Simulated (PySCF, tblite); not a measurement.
# Ge6H10O2, a cluster model of a defect (Ge 5-ring): infrared bands, NMR shifts and electronic excitations, part 2 of 2

tblite 0.8.0 and PySCF 2.14.0. Atoms count from 0, parts from 1.

### Step 5. TDDFT and polarisability: wB97X-D/def2-SVP

What the job is given:

```
{"job": {"kind": "uv", "xc": "wB97X-D", "basis": "def2-SVP", "nstates": 6, "ntriplets": 2, "ip": false}, "charge": 0, "multiplicity": 1}
Ge     0.119852     1.569498     0.023858
Ge    -2.230465     0.874887     0.091217
Ge    -2.242129    -1.540055     0.408897
Ge     0.015288    -2.353264     0.074731
Ge     1.155148    -0.440165    -0.877480
O      2.929293    -0.367934    -0.595007
Ge     4.014083     0.857846    -0.015816
O      2.729605     2.157463     0.206192
H      0.338160     1.900289     1.493828
H      0.130792     2.931217    -0.653635
H     -3.111863     1.051042    -1.139385
H     -3.187368     1.402652     1.155511
H     -3.112748    -2.381985    -0.512400
H     -2.670890    -2.091306     1.761911
H      0.790308    -2.759379     1.318342
H      0.249946    -3.545352    -0.839147
H      1.115083    -0.295967    -2.416970
H      2.967904     3.030515     0.515352
```

Level: TDDFT wB97X-D/def2-SVP, vertical, gas phase, core orbitals frozen in the response.

What it wrote:

```text
coarse grid: 79576 points
cycle   1  E = -12616.9504818343  dE = -3.040e+00  |g| = 1.289e+00  |ddm| = 4.396e+00
cycle   2  E = -12616.6607676701  dE =  2.897e-01  |g| = 1.793e+00  |ddm| = 2.199e+00
cycle   3  E = -12617.2317191951  dE = -5.710e-01  |g| = 1.886e-01  |ddm| = 1.403e+00
cycle   4  E = -12617.2371478540  dE = -5.429e-03  |g| = 7.430e-02  |ddm| = 2.011e-01
cycle   5  E = -12617.2380777980  dE = -9.299e-04  |g| = 2.603e-02  |ddm| = 7.515e-02
cycle   6  E = -12617.2382064029  dE = -1.286e-04  |g| = 5.136e-03  |ddm| = 2.250e-02
cycle   7  E = -12617.2382162774  dE = -9.875e-06  |g| = 1.019e-03  |ddm| = 1.088e-02
final grid: 154368 points
cycle   8  E = -12617.2364871597  dE = -1.776e-06  |g| = 1.100e-03  |ddm| = 5.238e-03
cycle   9  E = -12617.2364871807  dE = -2.102e-08  |g| = 1.292e-03  |ddm| = 2.029e-03
cycle  10  E = -12617.2364874327  dE = -2.520e-07  |g| = 1.910e-04  |ddm| = 9.283e-04
cycle  11  E = -12617.2364874434  dE = -1.072e-08  |g| = 1.043e-04  |ddm| = 3.000e-04
cycle  12  E = -12617.2364874476  dE = -4.142e-09  |g| = 2.291e-05  |ddm| = 2.514e-04
cycle  13  E = -12617.2364874478  dE = -2.528e-10  |g| = 1.158e-05  |ddm| = 5.338e-05
converged SCF energy = -12617.2364874478

Static polarisability (au): isotropic 186.854, principal 137.614 195.417 227.530

Singlet excitations
state   eV       nm        f      main configurations
  1   4.8075    257.9   0.03834   H->L 0.55, H-2->L 0.26
  2   5.1380    241.3   0.01105   H->L+1 0.82
  3   5.3050    233.7   0.01833   H-1->L 0.34, H->L 0.25, H-2->L 0.16
  4   5.5938    221.6   0.02739   H-1->L+1 0.80
  5   5.9748    207.5   0.05289   H-3->L 0.59, H-1->L 0.11, H-7->L 0.10
  6   6.1038    203.1   0.01309   H->L+2 0.76

Triplet excitations (Tamm-Dancoff, eV): 3.6472 4.8062
```

Wall time 5.9 min (1 thread of AMD EPYC, shared host); peak memory 1.6 GiB.

The orbitals next to the gap, with their largest atomic shares:

```csv
orbital,eV,atoms
HOMO−3,-9.80,"Ge4 19 %, O5 16 %, H16 15 %"
HOMO−2,-9.55,"Ge6 32 %, Ge1 16 %, Ge2 15 %"
HOMO−1,-8.98,"Ge3 26 %, Ge2 24 %, Ge4 12 %"
HOMO,-8.54,"Ge0 26 %, Ge1 25 %, Ge4 14 %"
LUMO,0.08,"Ge6 83 %, O5 7 %, O7 7 %"
LUMO+1,0.77,"Ge4 26 %, Ge3 13 %, Ge2 12 %"
LUMO+2,1.70,"Ge3 25 %, Ge4 20 %, Ge0 13 %"
```

With each of the 6 states as a Gaussian band of 0.4 eV half-width at 1/e, the curve within the window shown has maxima at 211 nm (ε 3,200) L/(mol cm). Beyond the last state computed it falls off for lack of states. The curve at chosen wavelengths:

```
 nm  ε (L/mol/cm)
194           999
198          1729
202          2462
206          2982
210          3184
214          3116
218          2908
222          2675
226          2479
230          2338
234          2248
238          2202
242          2186
247          2178
251          2148
255          2070
259          1931
263          1731
267          1487
271          1223
275           964
279           730
283           532
287           373
291           254
295           167
```

Ground-state properties from the same run:

```csv
property,computed
dipole moment (D),2.89
polarisability (Å³),27.69
HOMO–LUMO gap (eV),8.62
−ε(HOMO) (eV),8.54
```

### Step 6. Ultraviolet spectrum: PBE0/def2-SVP+6-311++G**

Settings changed since step 5:

```diff
@@ -1,2 +1,2 @@
-{"job": {"kind": "uv", "xc": "wB97X-D", "basis": "def2-SVP", "nstates": 6, "ntriplets": 2, "ip": false}, "charge": 0, "multiplicity": 1}
+{"job": {"kind": "uv", "xc": "PBE0", "basis": {"default": "6-311++G**", "Ge": "def2-SVP"}, "nstates": 3, "ntriplets": 2, "tda": true}, "charge": 0, "multiplicity": 1}
 Ge     0.119852     1.569498     0.023858
```

Method: TDA PBE0/6-311++G** Ge:def2-SVP, vertical, gas phase, core orbitals frozen in the response.

What it wrote:

```text
coarse grid: 79576 points
cycle   1  E = -12615.0656232946  dE = -2.906e+00  |g| = 1.363e+00  |ddm| = 4.282e+00
cycle   2  E = -12613.9202074124  dE =  1.145e+00  |g| = 2.676e+00  |ddm| = 2.700e+00
cycle   3  E = -12615.3232191277  dE = -1.403e+00  |g| = 4.295e-01  |ddm| = 2.160e+00
cycle   4  E = -12615.3541512243  dE = -3.093e-02  |g| = 1.414e-01  |ddm| = 4.130e-01
cycle   5  E = -12615.3558198505  dE = -1.669e-03  |g| = 1.006e-01  |ddm| = 1.574e-01
cycle   6  E = -12615.3576689167  dE = -1.849e-03  |g| = 1.123e-02  |ddm| = 6.947e-02
cycle   7  E = -12615.3576946390  dE = -2.572e-05  |g| = 3.631e-03  |ddm| = 1.419e-02
cycle   8  E = -12615.3576980309  dE = -3.392e-06  |g| = 5.803e-04  |ddm| = 5.061e-03
final grid: 154368 points
cycle   9  E = -12615.3576392714  dE = -4.208e-08  |g| = 7.016e-04  |ddm| = 3.384e-03
cycle  10  E = -12615.3576391773  dE =  9.410e-08  |g| = 9.514e-04  |ddm| = 2.171e-03
cycle  11  E = -12615.3576394073  dE = -2.300e-07  |g| = 1.301e-04  |ddm| = 1.184e-03
cycle  12  E = -12615.3576394101  dE = -2.781e-09  |g| = 3.761e-05  |ddm| = 1.111e-04
cycle  13  E = -12615.3576394103  dE = -2.165e-10  |g| = 7.258e-06  |ddm| = 3.270e-05
converged SCF energy = -12615.3576394103

Static polarisability (au): isotropic 199.206, principal 146.886 207.990 242.743

Singlet excitations
state   eV       nm        f      main configurations
  1   4.2329    292.9   0.00545   H->L 0.97
  2   4.7649    260.2   0.02845   H-1->L 0.90
  3   4.8223    257.1   0.02038   H->L+1 0.93

Triplet excitations (Tamm-Dancoff, eV): 3.3365 4.2629
```

Run time: 4.5 min. Hardware: 1 thread of AMD EPYC, shared host; peak memory 1.8 GiB.

In short: HOMO -6.98 eV, LUMO -1.84 eV; lowest singlet 4.23 eV.

### Step 7. NMR shieldings: HF/6-31G

Settings changed since step 6:

```diff
@@ -1,2 +1,2 @@
-{"job": {"kind": "uv", "xc": "PBE0", "basis": {"default": "6-311++G**", "Ge": "def2-SVP"}, "nstates": 3, "ntriplets": 2, "tda": true}, "charge": 0, "multiplicity": 1}
+{"job": {"kind": "nmr", "xc": "HF", "basis": "6-31G", "pop": true, "scf": {"max_cycle": 72}, "iso": false}, "charge": 1, "multiplicity": 1}
 Ge     0.119852     1.569498     0.023858
```

With the program's defaults for keys left out, this is: HF/6-31G.

What it wrote:

```text
RuntimeError: Electron number 217 and spin 0 are not consistent
Note mol.spin = 2S = Nalpha - Nbeta, not 2S+1
```

It took 0.06 s on 1 thread of AMD EPYC, shared host.

Diagnosis: Charge and multiplicity don't fit the number of electrons: an even count needs an odd multiplicity, and the reverse. The remedy is to mend the charge or the multiplicity.

### Step 8. Side by side: electronic excitations

Excitations and ground-state properties, with basis size and wall time:

```csv
run,lowest singlet (eV),brightest (eV),f,gap (eV),α (Å³),μ (D),functions,time
wB97X-D/def2-SVP,4.81,5.97,0.053,8.62,27.69,2.89,270,5.9 min
PBE0/def2-SVP+6-311++G**,4.23,4.76,0.028,5.14,29.52,2.76,306,4.5 min
```

### Step 9. What came out

What follows sums up all 2 parts.

```
                                 quantity                                                           value
strongest single infrared mode (GFN2-xTB)                                                       1890 cm⁻¹
    1H shifts against TMS (PBE0/pcSseg-1)  6.26, 6.15, 4.46, 4.33, 3.85, 3.70, 3.66, 3.65, 3.63, 3.36 ppm
73Ge shifts against GeMe4 (PBE0/pcSseg-1)                            157, -48, -359, -361, -372, -391 ppm
   17O shifts against H2O (PBE0/pcSseg-1)                                                253.5, 194.5 ppm
        lowest singlet (wB97X-D/def2-SVP)                                     4.81 eV (258 nm), f = 0.038
 brightest single state of those computed                                     state 5, 5.97 eV, f = 0.053
                           lowest triplet                                                         3.65 eV
              range of the lowest singlet                                                 4.23 to 4.81 eV
                                     runs               6, of which 1 failed and 0 ended on unsound input
```

No mode is imaginary at GFN2-xTB; the softest lies at 17 cm⁻¹. At PBE0/pcSseg-1: The largest span, 870 ppm, is at Ge6, where the paramagnetic term is -1578 ppm. The first singlet state (HOMO→LUMO 0.55, HOMO−2→LUMO 0.26) lies at 4.81 eV and is weak; of the 6 states computed, the strongest absorption comes from state 5 at 5.97 eV. The lowest triplet lies 1.16 eV below the lowest singlet (triplets in Tamm-Dancoff, singlets in full TDDFT). The lowest singlet runs from 4.23 eV (PBE0/def2-SVP+6-311++G**) to 4.81 eV (wB97X-D/def2-SVP), while the orbital gap spans 5.14 to 8.62 eV. The lowest state need not be the same one in every run. The runs solved for a few states only, so the brightest column depends on that window. Spin-orbit coupling is left out, which matters for shieldings and couplings at and beside the heavy atoms. A capped cluster stands for the solid here, so long-range fields and strain are missing, and bands or shifts of the capping hydrogens have no counterpart in it.
